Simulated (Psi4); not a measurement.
**BI3 (boron triiodide): HF/STO-3G**

What is the vertical ionisation energy of BI3 (boron triiodide) at HF/STO-3G? Input form: a Python script.

The results are computed with Psi4 1.11.

2 further runs of the same task are left out: 2 set aside as unsound or not needed.

**1. Starting point**

BI3 has 4 atoms, charge 0, and is taken as a singlet. SMILES: `IB(I)I`. Geometry: relaxed at PBE0-D4/def2-TZVP.

Bond lengths: I1–B2 2.110 Å, B2–I3 2.110 Å, B2–I4 2.110 Å. Angles: I1–B2–I3 120.0°, I1–B2–I4 120.0°, I3–B2–I4 120.0°.

**2. A single-point energy at HF/STO-3G**

The input, run.py:

```python
import psi4

psi4.set_memory('1600 MB')
psi4.set_num_threads(1)
psi4.set_output_file('output.dat', False)

geom = psi4.geometry("""
0 1
I     -1.308500    -0.295200     1.615600
B      0.013900    -0.015100    -0.005100
I      1.876800    -1.006300    -0.030300
I     -0.526500     1.256300    -1.600500
symmetry c1
""")

psi4.set_options(dict(basis='STO-3G', reference='rhf', puream=True, e_convergence=1e-09, d_convergence=1e-08, scf_type='pk'))

e = psi4.energy("scf", molecule=geom)
print(f'scf energy: {e:.10f} Eh')
```

Started as:

```
$ python run.py
```

output.dat, shortened:

```text
[...]
  Running in c1 symmetry.
[...]
  Nuclear repulsion = 1419.323456888699639
[...]
  Multiplicity = 1
[...]
  Nalpha       = 82
  Nbeta        = 82
[...]
    Number of basis functions: 86
[...]
   @RHF iter   1: -20576.25171518262505   -3.53023e+00   6.37847e-03 ADIIS/DIIS
[...]
   @RHF iter   9: -20576.53685990949089    3.63798e-12   3.35829e-09 DIIS
[...]
    Orbital Energies [Eh]
    ---------------------
    Doubly Occupied:
       1A   -1164.453120     2A   -1164.453108     3A   -1164.453104
       4A   -177.193046     5A   -177.193036     6A   -177.193008
       7A   -168.475321     8A   -168.475310     9A   -168.475305
      10A   -168.474788    11A   -168.474776    12A   -168.474772
      13A   -168.474675    14A   -168.474663    15A   -168.474657
      16A    -35.639132    17A    -35.639122    18A    -35.639008
      19A    -32.576195    20A    -32.576186    21A    -32.576159
      22A    -32.573232    23A    -32.573211    24A    -32.573203
      25A    -32.572743    26A    -32.572648    27A    -32.572639
      28A    -23.392566    29A    -23.392555    30A    -23.392551
      31A    -23.392004    32A    -23.391992    33A    -23.391986
      34A    -23.391525    35A    -23.391515    36A    -23.391509
[...]
  @RHF Final Energy: -20576.53685990949089
   => Energetics <=
    Nuclear Repulsion Energy =           1419.3234568886996385
    One-Electron Energy =              -31189.1662203995438176
    Two-Electron Energy =                9193.3059036013546574
    Total Energy =                     -20576.5368599094908859
[...]
 Multipole Moments:
 ------------------------------------------------------------------------------------
     Multipole            Electronic (a.u.)      Nuclear  (a.u.)        Total (a.u.)
 ------------------------------------------------------------------------------------
 L = 1.  Multiply by 2.5417464519 to convert [e a0] to [Debye]
 Dipole X            :          0.0000871           -0.0000246            0.0000625
 Dipole Y            :         -0.0000469           -0.0000246           -0.0000715
 Dipole Z            :         -0.0000348           -0.0000246           -0.0000594
 Magnitude           :                                                    0.0001120
[...]
```

The script printed:

```text
scf energy: -20576.5368599095 Eh
```

Wall time 2.8 s (1 thread of Intel Xeon Platinum 8375C at 2.90GHz (Ice Lake), shared host); peak memory 0.29 GiB.

**3. The doublet cation: energy and forces at UHF/STO-3G**

The input, bi3.xyz:

```xyz
4
BI3
I     -1.308500    -0.295200     1.615600
B      0.013900    -0.015100    -0.005100
I      1.876800    -1.006300    -0.030300
I     -0.526500     1.256300    -1.600500
```

The input, calc.py:

```python
import psi4

psi4.set_memory(1600000000)
psi4.set_num_threads(1)
psi4.core.set_output_file('psi4.out', False)

with open('bi3.xyz') as f:
    atoms = ''.join(f.readlines()[2:])
mol = psi4.geometry('1 2\n' + atoms + 'symmetry c1\nno_reorient\nno_com')

psi4.set_options(dict(reference='uhf', puream=True, e_convergence=1e-09, d_convergence=1e-08, scf_type='pk', maxiter=200))

e_tot, wfn = psi4.gradient("hf/STO-3G", return_wfn=True)
psi4.oeprop(wfn, "LOWDIN_CHARGES", "MAYER_INDICES", "DIPOLE", title="HF")
print('gradient / Eh bohr^-1')
print(e_tot.np.round(6))
print(f'energy = {wfn.energy():.10f} Eh')
```

Started as:

```
$ python calc.py
```

psi4.out, shortened:

```text
[...]
  Running in c1 symmetry.
[...]
  Nuclear repulsion = 1419.323456888699411
[...]
  Multiplicity = 2
[...]
  Nalpha       = 82
  Nbeta        = 81
[...]
    Number of basis functions: 86
[...]
   @UHF iter   1: -20575.95926535778199   -3.23778e+00   6.48296e-03 ADIIS/DIIS
[...]
   @UHF iter  13: -20576.25576358268881    2.91038e-11   5.26940e-09 DIIS
[...]
   @S^2 Observed:                7.523773012E-01
[...]
  @UHF Final Energy: -20576.25576358268881
   => Energetics <=
    Nuclear Repulsion Energy =           1419.3234568886994111
    One-Electron Energy =              -31148.2016458233338199
    Two-Electron Energy =                9152.6224253519449121
    Total Energy =                     -20576.2557635826888145
  UHF NO Occupations:
  HONO-2 :   80  A 1.9996391
  HONO-1 :   81  A 1.9996390
[...]
  -Total Gradient:
     Atom            X                  Y                   Z
    ------   -----------------  -----------------  -----------------
       1       -0.002307911431    -0.000491920567     0.002837136172
       2        0.000016366188    -0.000009978546    -0.000009570700
       3        0.003229631742    -0.001717111710    -0.000042187091
       4       -0.000938085005     0.002219011276    -0.002785377963
[...]
 Multipole Moments:
 ------------------------------------------------------------------------------------
     Multipole            Electronic (a.u.)      Nuclear  (a.u.)        Total (a.u.)
 ------------------------------------------------------------------------------------
 L = 1.  Multiply by 2.5417464519 to convert [e a0] to [Debye]
 Dipole X            :         -4.2915174            4.3178352            0.0263178
 Dipole Y            :          4.6412368           -4.6697022           -0.0284654
 Dipole Z            :          1.5608571           -1.5705514           -0.0096943
 Magnitude           :                                                    0.0399610
[...]
```

The script printed:

```text
gradient / Eh bohr^-1
[[-2.308e-03 -4.920e-04  2.837e-03]
 [ 1.600e-05 -1.000e-05 -1.000e-05]
 [ 3.230e-03 -1.717e-03 -4.200e-05]
 [-9.380e-04  2.219e-03 -2.785e-03]]
energy = -20576.2557635827 Eh
```

It took 9 s on 1 thread of Intel Xeon Platinum 8375C at 2.90GHz (Ice Lake), shared host; peak memory 0.29 GiB.

**4. Outcome**

Level: HF/STO-3G.

```
                                          quantity            value
                         singlet BI3: total energy  -20576.53686 Eh
                        singlet BI3: dipole moment           0.00 D
                          singlet BI3: HOMO energy         -7.68 eV
                          singlet BI3: LUMO energy          4.62 eV
                        singlet BI3: HOMO–LUMO gap         12.29 eV
                      doublet cation: total energy  -20576.25576 Eh
doublet cation: HOMO energy (highest over α and β)        -12.18 eV
 doublet cation: LUMO energy (lowest over α and β)         -7.62 eV
                              doublet cation: ⟨S²⟩            0.752
          doublet cation: largest force on an atom       0.190 eV/Å
vertical ionisation energy (to the doublet cation)         7.649 eV
```

**Reading.** Removing an electron at fixed nuclei costs 7.65 eV (176 kcal/mol). The negative HOMO energy of the first species, 7.68 eV, lies 0.03 eV above that difference. In a minimal basis such a difference can be off by several eV, whatever the method. Relativity is left out (singlet BI3) although the molecule holds a heavy atom. Relativity is left out (doublet cation) although the molecule holds a heavy atom.
